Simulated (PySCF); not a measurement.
# PbCl: changing the method

What do other methods print for PbCl?

Program: PySCF 2.14.0. Level of theory: method and basis as typed in the scripts. These are calculated values, not measurements.

4 further runs of the same task are left out: 2 for a known fault of the program, 2 that didn't finish.

## Step 1: The starting structure

PbCl: 2 atoms, charge 0, spin multiplicity 2.

Bond lengths: Pb1–Cl2 2.129 Å.

## Step 2: The base run

Contents of input.py:

```python
from pyscf import gto, scf, mcscf, mrpt

mol = gto.M(
    atom='Pb 0 0 0; Cl 0 0 2.129',
    basis='def2-svpd',
    ecp={'Pb': 'def2-svpd'},
    charge=0,
    spin=1,
    verbose=3,
)
mf = scf.ROHF(mol)
mf.kernel()
mc = mcscf.CASSCF(mf, 6, 7)
mc.kernel()
mc.analyze()
mrpt.NEVPT(mc).kernel()
mf.dip_moment()
print('orbital energies (hartree):', mf.mo_energy[..., max(0, mol.nelec[1]-3):mol.nelec[0]+3].round(4))
```

Run with:

```bash
python input.py
```

The log of this run is left out.

It gives: E(SCF) = -651.192859 Eh, E(CAS) − E(SCF) = -0.01715 Eh, NEVPT2 = -0.21745 Eh, μ = 1.49 D (of the SCF density).

The bond length is a typed value, not an optimised one.

## Step 3: Revpbe (ROKS)

Variant 1 changes functional: none (Hartree–Fock) → revpbe; SCF type: ROHF → ROKS; step after the SCF: nevpt2 → analyze.

Contents of input.py:

```python
from pyscf import gto, dft

mol = gto.M(
    atom='Pb 0 0 0; Cl 0 0 2.129',
    basis='def2-svpd',
    ecp={'Pb': 'def2-svpd'},
    charge=0,
    spin=1,
    verbose=3,
)
mf = dft.ROKS(mol, xc='revpbe')
mf.kernel()
mf.mulliken_pop()
mf.dip_moment()
print('orbital energies (hartree):', mf.mo_energy[..., max(0, mol.nelec[1]-3):mol.nelec[0]+3].round(4))
```

Run with:

```bash
python input.py
```

What it wrote:

```text
converged SCF energy = -652.912436982976
 ** Mulliken pop  **
pop of  0 Pb 5s           3.01088
pop of  0 Pb 6s          -0.94334
pop of  0 Pb 7s           1.38022
pop of  0 Pb 8s           0.41685
pop of  0 Pb 9s          -0.01096
pop of  0 Pb 5px          1.13298
pop of  0 Pb 5py          1.11398
pop of  0 Pb 5pz          1.11669
pop of  0 Pb 6px          0.87095
pop of  0 Pb 6py          0.89575
pop of  0 Pb 6pz          0.89280
pop of  0 Pb 7px          0.10327
pop of  0 Pb 7py          0.50851
pop of  0 Pb 7pz          0.38192
pop of  0 Pb 8px          0.02545
pop of  0 Pb 8py          0.48615
pop of  0 Pb 8pz         -0.02038
pop of  0 Pb 5dxy         1.93018
pop of  0 Pb 5dyz         1.93065
pop of  0 Pb 5dz^2        1.92667
pop of  0 Pb 5dxz         1.92987
pop of  0 Pb 5dx2-y2      1.93069
pop of  0 Pb 6dxy         0.07062
pop of  0 Pb 6dyz         0.08649
pop of  0 Pb 6dz^2        0.07203
pop of  0 Pb 6dxz         0.08800
pop of  0 Pb 6dx2-y2      0.07017
pop of  0 Pb 7dxy        -0.00100
pop of  0 Pb 7dyz        -0.00524
pop of  0 Pb 7dz^2       -0.00097
pop of  0 Pb 7dxz        -0.01440
pop of  0 Pb 7dx2-y2     -0.00100
pop of  1 Cl 1s           1.99936
pop of  1 Cl 2s           1.98283
pop of  1 Cl 3s           1.28392
pop of  1 Cl 4s           0.67583
pop of  1 Cl 5s           0.12197
pop of  1 Cl 2px          1.97587
pop of  1 Cl 2py          1.97708
pop of  1 Cl 2pz          1.97447
pop of  1 Cl 3px          0.71658
pop of  1 Cl 3py          0.76243
pop of  1 Cl 3pz          0.69444
pop of  1 Cl 4px          1.07105
pop of  1 Cl 4py          1.10996
pop of  1 Cl 4pz          0.94185
pop of  1 Cl 5px          0.10552
pop of  1 Cl 5py          0.08456
pop of  1 Cl 5pz          0.07930
pop of  1 Cl 3dxy         0.00005
pop of  1 Cl 3dyz         0.00945
pop of  1 Cl 3dz^2        0.01484
pop of  1 Cl 3dxz         0.00527
pop of  1 Cl 3dx2-y2      0.00006
pop of  1 Cl 4dxy         0.00016
pop of  1 Cl 4dyz         0.01937
pop of  1 Cl 4dz^2        0.00868
pop of  1 Cl 4dxz         0.01044
pop of  1 Cl 4dx2-y2      0.00017
 ** Mulliken atomic charges  **
charge of    0Pb =      0.62551
charge of    1Cl =     -0.62551
Dipole moment(X, Y, Z, Debye):  0.00000, -0.00000, -1.30788
orbital energies (hartree): [-0.3114 -0.3044 -0.2814 -0.1144 -0.1038 -0.0148 -0.0037]
```

Wall time 4.5 s (1 thread, shared host).

This run: E(SCF) = -652.912437 Eh, μ = 1.31 D.

## Step 4: B3lyp (ROKS)

Variant 2 changes functional: none (Hartree–Fock) → b3lyp; SCF type: ROHF → ROKS; step after the SCF: nevpt2 → analyze.

Contents of input.py:

```python
from pyscf import gto, dft

mol = gto.M(
    atom='Pb 0 0 0; Cl 0 0 2.129',
    basis='def2-svpd',
    ecp={'Pb': 'def2-svpd'},
    charge=0,
    spin=1,
    verbose=3,
)
mf = dft.ROKS(mol, xc='b3lyp')
mf.kernel()
mf.mulliken_pop()
mf.dip_moment()
print('orbital energies (hartree):', mf.mo_energy[..., max(0, mol.nelec[1]-3):mol.nelec[0]+3].round(4))
```

Run with:

```bash
python input.py
```

What it wrote:

```text
converged SCF energy = -653.001021265649
 ** Mulliken pop  **
pop of  0 Pb 5s           3.00676
pop of  0 Pb 6s          -0.94294
pop of  0 Pb 7s           1.34577
pop of  0 Pb 8s           0.45700
pop of  0 Pb 9s          -0.02490
pop of  0 Pb 5px          1.11326
pop of  0 Pb 5py          1.13106
pop of  0 Pb 5pz          1.11532
pop of  0 Pb 6px          0.89473
pop of  0 Pb 6py          0.87090
pop of  0 Pb 6pz          0.89237
pop of  0 Pb 7px          0.49370
pop of  0 Pb 7py          0.11105
pop of  0 Pb 7pz          0.38122
pop of  0 Pb 8px          0.47603
pop of  0 Pb 8py          0.04186
pop of  0 Pb 8pz         -0.00369
pop of  0 Pb 5dxy         1.93348
pop of  0 Pb 5dyz         1.93421
pop of  0 Pb 5dz^2        1.93051
pop of  0 Pb 5dxz         1.93477
pop of  0 Pb 5dx2-y2      1.93361
pop of  0 Pb 6dxy         0.06718
pop of  0 Pb 6dyz         0.08440
pop of  0 Pb 6dz^2        0.06988
pop of  0 Pb 6dxz         0.08210
pop of  0 Pb 6dx2-y2      0.06709
pop of  0 Pb 7dxy        -0.00085
pop of  0 Pb 7dyz        -0.01132
pop of  0 Pb 7dz^2       -0.00172
pop of  0 Pb 7dxz        -0.00375
pop of  0 Pb 7dx2-y2     -0.00085
pop of  1 Cl 1s           1.99937
pop of  1 Cl 2s           1.98362
pop of  1 Cl 3s           1.28827
pop of  1 Cl 4s           0.66111
pop of  1 Cl 5s           0.13991
pop of  1 Cl 2px          1.97765
pop of  1 Cl 2py          1.97654
pop of  1 Cl 2pz          1.97510
pop of  1 Cl 3px          0.76391
pop of  1 Cl 3py          0.72127
pop of  1 Cl 3pz          0.69925
pop of  1 Cl 4px          1.10704
pop of  1 Cl 4py          1.07415
pop of  1 Cl 4pz          0.93636
pop of  1 Cl 5px          0.08221
pop of  1 Cl 5py          0.10309
pop of  1 Cl 5pz          0.06938
pop of  1 Cl 3dxy         0.00005
pop of  1 Cl 3dyz         0.00534
pop of  1 Cl 3dz^2        0.01412
pop of  1 Cl 3dxz         0.00864
pop of  1 Cl 3dx2-y2      0.00005
pop of  1 Cl 4dxy         0.00016
pop of  1 Cl 4dyz         0.00984
pop of  1 Cl 4dz^2        0.00784
pop of  1 Cl 4dxz         0.01732
pop of  1 Cl 4dx2-y2      0.00016
 ** Mulliken atomic charges  **
charge of    0Pb =      0.62173
charge of    1Cl =     -0.62173
Dipole moment(X, Y, Z, Debye): -0.00000, -0.00000, -1.37401
orbital energies (hartree): [-0.351  -0.3463 -0.316  -0.111  -0.1005 -0.0019  0.006 ]
```

Run time: 4.4 s. Hardware: 1 thread, shared host.

This run: E(SCF) = -653.001021 Eh, μ = 1.37 D.

## Step 5: CASSCF

Variant 3 changes step after the SCF: nevpt2 → casscf; active space: 7 electrons in 6 orbitals → 3 electrons in 4 orbitals.

input.py: that of step 2 with these lines changed.

```diff
@@ -1,2 +1,2 @@
-from pyscf import gto, scf, mcscf, mrpt
+from pyscf import gto, scf, mcscf
 
@@ -12,6 +12,5 @@
 mf.kernel()
-mc = mcscf.CASSCF(mf, 6, 7)
+mc = mcscf.CASSCF(mf, 4, 3)
 mc.kernel()
 mc.analyze()
-mrpt.NEVPT(mc).kernel()
 mf.dip_moment()
```

Run with:

```bash
python input.py
```

What it wrote:

```text
converged SCF energy = -651.192858982982
CASSCF energy = -651.208671854483
CASCI E = -651.208671854483  E(CI) = -2.19648842358220  S^2 = 0.7500000
Dipole moment(X, Y, Z, Debye):  0.00000, -0.00000, -1.49077
orbital energies (hartree): [-0.4811 -0.4789 -0.4099 -0.088   0.0102  0.0609  0.0904]
```

Wall time 6.1 s (1 thread, shared host).

This run: E(SCF) = -651.192859 Eh (no change), E(CAS) − E(SCF) = -0.01581 Eh, μ = 1.49 D (of the SCF density).

## Step 6: Comparison

| run | E(SCF) (hartree) | from base (eV) | SCF dipole (D) | after the SCF |
| --- | --- | --- | --- | --- |
| base | -651.192859 | 0 | 1.49 | NEVPT2 correlation -6.384 eV (from the SCF energy, the CASSCF gain included) |
| revpbe (ROKS) | -652.912437 | not comparable | 1.31 | n/a |
| b3lyp (ROKS) | -653.001021 | not comparable | 1.37 | n/a |
| CASSCF | -651.192859 | 0.0000 | 1.49 | CASSCF correlation -0.430 eV |

Wall time on 1 thread, shared host, start-up included: base 13 s; revpbe (ROKS) 4.5 s; b3lyp (ROKS) 4.4 s; CASSCF 6.1 s.

In words: Total energies of different functionals can't be compared with each other; differences within one functional can.
